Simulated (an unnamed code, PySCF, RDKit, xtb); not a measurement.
# Isomers of GaF3, a sample narrowed down, part 2 of 2

A sample of isomers of GaF3 is drawn. Aim: find which of them has the lowest free energy at 298.15 K, then its properties. The sample is small against all isomers, and the most stable one of this formula need not be in it.

xtb, the unnamed code and PySCF; isolated molecules.

### 14 Electronic excitations (TD-PBE0/def2-SVPD)

An in-house driver calls PySCF's response routines at TD-PBE0/def2-SVPD; it has no typed input.

Log:

```text
coarse grid: 23320 points
cycle   1  E = -2223.3305122885  dE = -3.214e-01  |g| = 1.024e+00  |ddm| = 2.699e+00
cycle   2  E = -2222.9726294132  dE =  3.579e-01  |g| = 1.843e+00  |ddm| = 2.164e+00
cycle   3  E = -2223.5041413159  dE = -5.315e-01  |g| = 6.407e-02  |ddm| = 1.398e+00
cycle   4  E = -2223.5044821702  dE = -3.409e-04  |g| = 3.772e-02  |ddm| = 4.858e-02
cycle   5  E = -2223.5046389774  dE = -1.568e-04  |g| = 2.551e-03  |ddm| = 1.756e-02
cycle   6  E = -2223.5046398158  dE = -8.384e-07  |g| = 3.522e-04  |ddm| = 1.603e-03
final grid: 48104 points
cycle   7  E = -2223.5045922233  dE = -7.394e-08  |g| = 5.119e-04  |ddm| = 9.288e-04
cycle   8  E = -2223.5045921696  dE =  5.375e-08  |g| = 7.679e-04  |ddm| = 7.584e-04
cycle   9  E = -2223.5045922648  dE = -9.526e-08  |g| = 7.090e-05  |ddm| = 4.841e-04
cycle  10  E = -2223.5045922653  dE = -4.839e-10  |g| = 1.211e-05  |ddm| = 4.396e-05
converged SCF energy = -2223.5045922653

Static polarisability (au): isotropic 23.663, principal 19.756 25.616 25.618

Singlet excitations
state   eV       nm        f      main configurations
  1   7.4961    165.4   0.00000   H->L 0.99
  2   7.6644    161.8   0.00000   H-3->L 0.99
  3   7.6646    161.8   0.00000   H-4->L 0.99
  4   7.7825    159.3   0.06530   H-1->L 0.94
  5   7.7828    159.3   0.06530   H-2->L 0.94
  6   8.4641    146.5   0.08940   H-5->L 0.98
  7   9.1660    135.3   0.00000   H->L+1 0.99
  8   9.1776    135.1   0.01487   H-6->L 0.64, H-3->L+1 0.33

Triplet excitations (Tamm-Dancoff, eV): 7.1282 7.1829 7.1832
```

The roots found:

```tsv
excited state	energy (eV)	strength
1	7.496	0.0000
2	7.664	0.0000
3	7.665	0.0000
4	7.782	0.0653
5	7.783	0.0653
6	8.464	0.0894
7	9.166	0.0000
8	9.178	0.0149
```

### 15 NMR shieldings (GIAO PBE0/pcSseg-1)

An in-house driver calls PySCF's response routines at GIAO PBE0/pcSseg-1; it has no typed input.

Log:

```text
coarse grid: 23320 points
cycle   1  E = -2223.5099496185  dE = -3.320e-01  |g| = 1.395e+00  |ddm| = 2.331e+00
cycle   2  E = -2223.0416280298  dE =  4.683e-01  |g| = 2.294e+00  |ddm| = 1.981e+00
cycle   3  E = -2223.7401112969  dE = -6.985e-01  |g| = 1.611e-01  |ddm| = 1.344e+00
cycle   4  E = -2223.7430480249  dE = -2.937e-03  |g| = 6.926e-02  |ddm| = 8.688e-02
cycle   5  E = -2223.7434951115  dE = -4.471e-04  |g| = 3.089e-03  |ddm| = 2.401e-02
cycle   6  E = -2223.7434963192  dE = -1.208e-06  |g| = 3.496e-04  |ddm| = 1.613e-03
final grid: 48104 points
cycle   7  E = -2223.7434453908  dE = -7.145e-08  |g| = 3.820e-04  |ddm| = 5.226e-04
cycle   8  E = -2223.7434453783  dE =  1.244e-08  |g| = 4.778e-04  |ddm| = 3.606e-04
cycle   9  E = -2223.7434454075  dE = -2.921e-08  |g| = 7.371e-05  |ddm| = 2.218e-04
cycle  10  E = -2223.7434454081  dE = -5.584e-10  |g| = 1.562e-05  |ddm| = 3.637e-05
converged SCF energy = -2223.7434454081

GIAO shielding tensors (ppm)
atom      isotropic    diamagn.    paramagn.     s11        s22        s33       span
  0 F      364.815     474.008    -109.193    285.250    362.566    446.629    161.379
  1 F      364.818     473.861    -109.043    285.255    362.569    446.629    161.374
  2 F      364.824     473.585    -108.761    285.258    362.579    446.634    161.376
  3 Ga    1656.225    2639.500    -983.275   1369.485   1799.547   1799.643    430.158
```

Isotropic shieldings, averaged over atoms that the bond graph makes equivalent (absolute, not shifts):

```tsv
atoms	shielding (ppm)
F1, F2, F3	364.8
Ga4	1656.2
```

### 16 The cation at the same geometry (PBE0/def2-TZVPD)

input.yaml

```yaml
basis:
  gaussian: {orbitals: def2-TZVPD}
crystal:
  periodic: [false, false, false]
  atoms:
    - {symbol: F, position_ang: [-0.349721, 1.155611, 0.603243]}
    - {symbol: F, position_ang: [1.116854, -1.448968, 0.482051]}
    - {symbol: F, position_ang: [2.291962, 0.989889, -0.791262]}
    - {symbol: Ga, position_ang: [1.019717, 0.232224, 0.097935]}
total_charge: 1
magnetization: {spin_polarized: true, initial_magnetization: 1}
hamiltonian: {xc: pbe0}
```

Launch:

```bash
$ dft run input.yaml --threads 2 --pin off --max-ram 5220MiB --events-out events.jsonl --progress --plain --runs-dir runs
```

Log:

```text
Warning: RAYON_NUM_THREADS=2 ignored (pool sized by the plan → 2); use --threads N
Functional definition: PBE0
  name "PBE0"
  parameter a = 0.25
  parameter kappa = 0.804
  parameter beta = 0.06672455060314922
  exchange = (1 - a)*pbe_x(kappa = kappa, mu = beta*pi^2/3) + a*exact_x
  correlation = pbe_c(beta = beta)
1015 factors; their error is unknown
mean field evaluation 1: about -60494.9336 eV, gradient 6.5e1 eV
mean field evaluation 2: about -60463.7991 eV, gradient 1.2e2 eV
mean field evaluation 4: about -60502.4719 eV, gradient 3.2e1 eV
mean field evaluation 8: about -60506.3413 eV, gradient 1.0e0 eV
mean field evaluation 16: about -60506.3521 eV, gradient 8.9e-2 eV
mean field evaluation 32: about -60506.5240 eV, gradient 9.9e-1 eV
mean field evaluation 64: about -60506.4924 eV, gradient 3.3e-1 eV
mean field -60506.54403560 eV, -2223.5744804999 hartree, gradient 7.5e-6 eV, S^2 0.763012; 6 other end points of the search recorded, 0 dependent functions left out
reference -60506.54407545 eV, -2223.5744819642 hartree; 29, 28 occupied and 145, 146 virtual orbitals, 1015 factors
Total energy: -60506.54407545 eV, -2223.5744819642 hartree
```

It took 41 s on 2 threads of Intel Xeon Platinum 8375C at 2.90GHz (Ice Lake), shared host; peak memory 0.76 GiB.

Difference from the parent: 14.43 eV.

### 17 The anion at the same geometry (PBE0/def2-TZVPD)

Edit input.yaml of step 16 so:

```diff
@@ -1,3 +1 @@
-basis:
-  gaussian: {orbitals: def2-TZVPD}
 crystal:
@@ -9,4 +7,7 @@
     - {symbol: Ga, position_ang: [1.019717, 0.232224, 0.097935]}
-total_charge: 1
+basis:
+  gaussian: {orbitals: def2-TZVPD}
+total_charge: -1
 magnetization: {spin_polarized: true, initial_magnetization: 1}
-hamiltonian: {xc: pbe0}
+hamiltonian: {xc: {name: PBE0}}
+scf: {lower_state_search: off}
```

Launch:

```bash
$ dft run input.yaml --threads 2 --pin off --max-ram 5220MiB --events-out events.jsonl --progress --plain --runs-dir runs
```

Log (excerpt; [...] marks lines left out):

```text
Warning: RAYON_NUM_THREADS=2 ignored (pool sized by the plan → 2); use --threads N
Functional definition: PBE0
  name "PBE0"
[...]
1015 factors; their error is unknown
[...]
mean field -60521.65387993 eV, -2224.1297570370 hartree, gradient 3.5e-6 eV, S^2 0.751356; 0 other end points of the search recorded, 0 dependent functions left out
reference -60521.65391431 eV, -2224.1297583006 hartree; 30, 29 occupied and 144, 145 virtual orbitals, 1015 factors
Total energy: -60521.65391431 eV, -2224.1297583006 hartree
Checks for a lower state left out: stability, starts, cluster_reference, orbital_swaps, neighbouring_geometries, increment
```

Wall time 3.3 s (2 threads of Intel Xeon Platinum 8375C at 2.90GHz (Ice Lake), shared host); peak memory 0.47 GiB.

Parent less the species with the added electron: 0.68 eV.

### 18 The triplet at the same geometry (PBE0/def2-TZVPD)

input.yaml

```yaml
crystal:
  periodic: [false, false, false]
  atoms:
    - symbol: F
      position_ang: [-0.349721, 1.155611, 0.603243]
    - symbol: F
      position_ang: [1.116854, -1.448968, 0.482051]
    - symbol: F
      position_ang: [2.291962, 0.989889, -0.791262]
    - symbol: Ga
      position_ang: [1.019717, 0.232224, 0.097935]
basis:
  gaussian:
    orbitals: def2-TZVPD
magnetization:
  spin_polarized: true
  initial_magnetization: 2
hamiltonian:
  xc: pbe0
```

Launch:

```bash
$ dft run input.yaml --threads 2 --pin off --max-ram 5220MiB --events-out events.jsonl --progress --plain --runs-dir runs
```

Log:

```text
Warning: RAYON_NUM_THREADS=2 ignored (pool sized by the plan → 2); use --threads N
Functional definition: PBE0
  name "PBE0"
  parameter a = 0.25
  parameter kappa = 0.804
  parameter beta = 0.06672455060314922
  exchange = (1 - a)*pbe_x(kappa = kappa, mu = beta*pi^2/3) + a*exact_x
  correlation = pbe_c(beta = beta)
1015 factors; their error is unknown
mean field evaluation 1: about -60510.5657 eV, gradient 3.4e1 eV
mean field evaluation 2: about -60503.1729 eV, gradient 6.1e1 eV
mean field evaluation 4: about -60512.6496 eV, gradient 1.6e1 eV
mean field evaluation 8: about -60513.5883 eV, gradient 5.0e-1 eV
mean field evaluation 16: about -60513.5923 eV, gradient 9.9e-2 eV
mean field evaluation 32: about -60513.6469 eV, gradient 5.0e0 eV
mean field evaluation 64: about -60513.7615 eV, gradient 1.4e0 eV
mean field -60513.79245502 eV, -2223.8408550003 hartree, gradient 4.8e-6 eV, S^2 2.007829; 6 other end points of the search recorded, 0 dependent functions left out
reference -60513.79250604 eV, -2223.8408568753 hartree; 30, 28 occupied and 144, 146 virtual orbitals, 1015 factors
Total energy: -60513.79250604 eV, -2223.8408568753 hartree
```

It took 45 s on 2 threads of Intel Xeon Platinum 8375C at 2.90GHz (Ice Lake), shared host; peak memory 0.77 GiB.

It lies 7.18 eV above the singlet.

### 19 Stability of the closed-shell solution (PBE0/def2-SVP)

input.py

```python
from pyscf import gto, dft

mol = gto.M(
    atom='''
F   -0.349721   1.155611   0.603243
F    1.116854  -1.448968   0.482051
F    2.291962   0.989889  -0.791262
Ga   1.019717   0.232224   0.097935
''',
    basis='def2-svp',
    spin=0,
    max_memory=3720,
    verbose=3,
    charge=0,
)

mf = dft.RKS(mol)
mf.xc = 'pbe0'
mf = mf.density_fit(auxbasis='def2-universal-jkfit')
mf.grids.level = 3
mf.max_cycle = 100
mf.kernel()
if not mf.converged:
    mf = mf.newton().run(mf.mo_coeff, mf.mo_occ)

e_tot = mf.e_tot
print('E = %.10f Eh' % e_tot)
mo_i, mo_e, stable_i, stable_e = mf.stability(internal=True, external=True, return_status=True)
print('stable: internal', stable_i, 'external', stable_e)
```

Launch:

```bash
$ OMP_NUM_THREADS=2 python input.py
```

Log:

```text
converged SCF energy = -2223.474540918
E = -2223.4745409180 Eh
<class 'pyscf.df.df_jk.DFRKS'> wavefunction is stable in the internal stability analysis
<class 'pyscf.df.df_jk.DFRKS'> wavefunction is stable in the real -> complex stability analysis
<class 'pyscf.df.df_jk.DFRKS'> wavefunction is stable in the RHF/RKS -> UHF/UKS stability analysis
stable: internal True external True
```

### 20 What came out

What follows sums up all 2 parts.

| quantity | value |
| --- | --- |
| lowest structure found | [F][Ga]([F])[F], singlet, D3h |
| next finalist | [F][Ga]([F])[F], triplet, 116.9 kcal/mol higher in G |
| share at equilibrium, among the finalists | 100.0 % |
| funnel | 2 starts, 1 minima at GFN2-xTB, 2 screening runs, 2 relaxed, 2 ranked |
| harmonic wavenumbers, lowest and highest (PBE0-D4/def2-SVP) | 187 and 778 cm⁻¹ |
| rotational constants, same geometry | 0.1983, 0.1983, 0.09914 cm⁻¹ |
| dipole moment (PBE0/def2-TZVPD) | 0.00 D |
| HOMO energy (PBE0/def2-TZVPD) | -11.84 eV |
| LUMO energy (PBE0/def2-TZVPD) | -2.54 eV |
| HOMO–LUMO gap (PBE0/def2-TZVPD) | 9.30 eV |
| lowest excitation (TD-PBE0/def2-SVPD) | 7.50 eV (f = 0.000) |
| lowest triplet excitation, same level, Tamm-Dancoff | 7.13 eV |
| vertical ionisation energy | 14.43 eV |
| vertical electron affinity | 0.68 eV |
| vertical triplet less singlet | +7.18 eV |

**Reading.** The lowest structure found is `[F][Ga]([F])[F]`. The search is not exhaustive (a finite list of starts, one conformer a finalist), so a lower isomer can't be ruled out. Only 1 drawn pattern was tried, so whole families of isomers are missing, and the result ranks this sample alone.
